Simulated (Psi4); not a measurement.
# SVWN5/aug-cc-pVDZ run of BH2SeF (SMILES FB[SeH])

Aim: the vertical ionisation energy of BH2SeF at SVWN5/aug-cc-pVDZ, from 2 runs. Input form: a Python script.

The calculation is run with Psi4 1.11.

## 1. The structure to begin with

BH2SeF has 5 atoms, charge 0, and is taken as a singlet. As SMILES, `FB[SeH]`. The shape is that of a PBE0-D4/def2-TZVP optimisation. This is one conformer, not always the lowest.

Bond lengths: F1–B2 1.320 Å, B2–Se3 1.934 Å, B2–H4 1.194 Å, Se3–H5 1.467 Å. Angles: F1–B2–Se3 118.0°, F1–B2–H4 119.8°, Se3–B2–H4 122.2°, B2–Se3–H5 93.3°.

## 2. A single-point energy at SVWN5/aug-cc-pVDZ

calc.py reads:

```python
import psi4

psi4.set_memory('1600 MB')
psi4.set_num_threads(1)
psi4.core.set_output_file('psi4.out', False)

molecule = psi4.geometry("""
F     -0.285900    -1.627200     0.824300
B     -0.277500    -0.532200     0.087000
Se     1.102200     0.780000     0.426200
H     -1.106900    -0.379300    -0.757500
H      0.618000     1.685000    -0.621400
units angstrom
symmetry c1
""")

options = {'basis': 'aug-cc-pVDZ', 'puream': True, 'e_convergence': 1e-09, 'd_convergence': 1e-08, 'scf_type': 'pk', 'dft_radial_points': 99, 'dft_spherical_points': 590}
psi4.set_options(options)

e_tot, wfn = psi4.energy("scf", dft_functional={"name": "SVWN5", "x_functionals": {"LDA_X": {}}, "c_functionals": {"LDA_C_VWN": {}}}, return_wfn=True)
print(f'scf energy: {e_tot:.10f} Eh')
```

On the command line:

```sh
python calc.py
```

psi4.out:

```text
[...]
  Running in c1 symmetry.
[...]
  Nuclear repulsion =  147.962723906407064
[...]
  Multiplicity = 1
[...]
  Nalpha       = 25
  Nbeta        = 25
[...]
    Number of basis functions: 100
[...]
   @RKS iter   1: -2522.72104416075035   -2.11598e+00   1.06955e-02 ADIIS/DIIS
[...]
   @RKS iter  12: -2523.16112454607946    9.09495e-13   1.60242e-09 DIIS
[...]
    Orbital Energies [Eh]
    ---------------------
    Doubly Occupied:
       1A   -451.342938     2A    -57.367987     3A    -51.577830
       4A    -51.576266     5A    -51.575469     6A    -24.135726
       7A     -7.545400     8A     -6.505306     9A     -5.556633
      10A     -5.551422    11A     -5.548037    12A     -2.012449
      13A     -2.011149    14A     -2.008165    15A     -2.004304
      16A     -2.004297    17A     -1.128933    18A     -0.676623
      19A     -0.514531    20A     -0.440832    21A     -0.424543
      22A     -0.397137    23A     -0.358173    24A     -0.282448
      25A     -0.251491
[...]
  @RKS Final Energy: -2523.16112454607946
   => Energetics <=
    Nuclear Repulsion Energy =            147.9627239064070636
    One-Electron Energy =               -3810.3685000492623658
    Two-Electron Energy =                1237.2341295548476410
    DFT Exchange-Correlation Energy =     -97.9894779580717596
    Empirical Dispersion Energy =           0.0000000000000000
    VV10 Nonlocal Energy =                  0.0000000000000000
    Total Energy =                      -2523.1611245460794635
[...]
 Multipole Moments:
 ------------------------------------------------------------------------------------
     Multipole            Electronic (a.u.)      Nuclear  (a.u.)        Total (a.u.)
 ------------------------------------------------------------------------------------
 L = 1.  Multiply by 2.5417464519 to convert [e a0] to [Debye]
 Dipole X            :          4.3187563           -4.3618521           -0.0430957
 Dipole Y            :          3.1998858           -2.8070104            0.3928754
 Dipole Z            :          1.6789256           -1.9845942           -0.3056687
 Magnitude           :                                                    0.4996415
[...]
```

On the terminal:

```text
scf energy: -2523.1611245461 Eh
```

Wall time 45 s (1 thread of AMD EPYC, shared host); peak memory 0.79 GiB.

## 3. The doublet cation, same level

run.py reads:

```python
import psi4

psi4.set_memory('1600 MB')
psi4.set_num_threads(1)
psi4.set_output_file('output.dat', False)

geom = psi4.geometry("""
1 2
F     -0.285900    -1.627200     0.824300
B     -0.277500    -0.532200     0.087000
Se     1.102200     0.780000     0.426200
H     -1.106900    -0.379300    -0.757500
H      0.618000     1.685000    -0.621400
units angstrom
symmetry c1
""")

psi4.set_options({
    'basis': 'aug-cc-pVDZ',
    'reference': 'uks',
    'puream': True,
    'e_convergence': 1e-09,
    'd_convergence': 1e-08,
    'scf_type': 'pk',
    'dft_radial_points': 99,
    'dft_spherical_points': 590,
    'maxiter': 200,
})

result, w = psi4.energy('scf', dft_functional={"name": "SVWN5", "x_functionals": {"LDA_X": {}}, "c_functionals": {"LDA_C_VWN": {}}}, molecule=geom, return_wfn=True)
psi4.oeprop(w, 'MAYER_INDICES', 'LOWDIN_CHARGES', 'DIPOLE')
print(f'scf energy: {result:.10f} Eh')
```

On the command line:

```sh
python run.py
```

output.dat:

```text
[...]
  Running in c1 symmetry.
[...]
  Nuclear repulsion =  147.962723906407064
[...]
  Multiplicity = 2
[...]
  Nalpha       = 25
  Nbeta        = 24
[...]
    Number of basis functions: 100
[...]
   @UKS iter   1: -2522.50164710572699   -1.89658e+00   9.33809e-03 DIIS/ADIIS
[...]
   @UKS iter  15: -2522.77641725392914   -5.91172e-12   3.94051e-09 DIIS
[...]
   @S^2 Observed:                7.512173925E-01
[...]
    Orbital Energies [Eh]
    ---------------------
    Alpha Occupied:
       1A   -451.667869     2A    -57.691156     3A    -51.902676
       4A    -51.899674     5A    -51.898123     6A    -24.366701
       7A     -7.868924     8A     -6.751742     9A     -5.882226
      10A     -5.874841    11A     -5.869930    12A     -2.337407
      13A     -2.335965    14A     -2.332392    15A     -2.327440
      16A     -2.326427    17A     -1.353752    18A     -0.985090
      19A     -0.741197    20A     -0.678875    21A     -0.650586
      22A     -0.646765    23A     -0.621883    24A     -0.563054
      25A     -0.527560
    Alpha Virtual:
[...]
  @UKS Final Energy: -2522.77641725392914
   => Energetics <=
    Nuclear Repulsion Energy =            147.9627239064070636
    One-Electron Energy =               -3795.8614659689874316
    Two-Electron Energy =                1222.8158415186758248
    DFT Exchange-Correlation Energy =     -97.6935167100245252
    Empirical Dispersion Energy =           0.0000000000000000
    VV10 Nonlocal Energy =                  0.0000000000000000
    Total Energy =                      -2522.7764172539291394
[...]
 Multipole Moments:
 ------------------------------------------------------------------------------------
     Multipole            Electronic (a.u.)      Nuclear  (a.u.)        Total (a.u.)
 ------------------------------------------------------------------------------------
 L = 1.  Multiply by 2.5417464519 to convert [e a0] to [Debye]
 Dipole X            :          4.2265990           -4.3618521           -0.1352530
 Dipole Y            :          3.5650771           -2.8070104            0.7580667
 Dipole Z            :          1.3484167           -1.9845942           -0.6361775
 Magnitude           :                                                    0.9988395
[...]
```

On the terminal:

```text
scf energy: -2522.7764172539 Eh
```

Wall time 80 s (1 thread of AMD EPYC, shared host); peak memory 0.8 GiB.

## 4. Results

At SVWN5/aug-cc-pVDZ:

| quantity | value |
| --- | --- |
| singlet BH2SeF: total energy | -2523.16112 Eh |
| singlet BH2SeF: dipole moment | 1.27 D |
| singlet BH2SeF: HOMO energy | -6.84 eV |
| singlet BH2SeF: LUMO energy | -2.10 eV |
| singlet BH2SeF: HOMO–LUMO gap | 4.74 eV |
| doublet cation: total energy | -2522.77642 Eh |
| doublet cation: HOMO energy (highest over α and β) | -14.23 eV |
| doublet cation: LUMO energy (lowest over α and β) | -14.15 eV |
| doublet cation: ⟨S²⟩ | 0.751 |
| vertical ionisation energy (to the doublet cation) | 10.468 eV |

What this shows: The vertical ionisation energy comes to 10.47 eV (1010 kJ/mol). The negative HOMO energy of the first species, 6.84 eV, lies 3.62 eV below that difference.
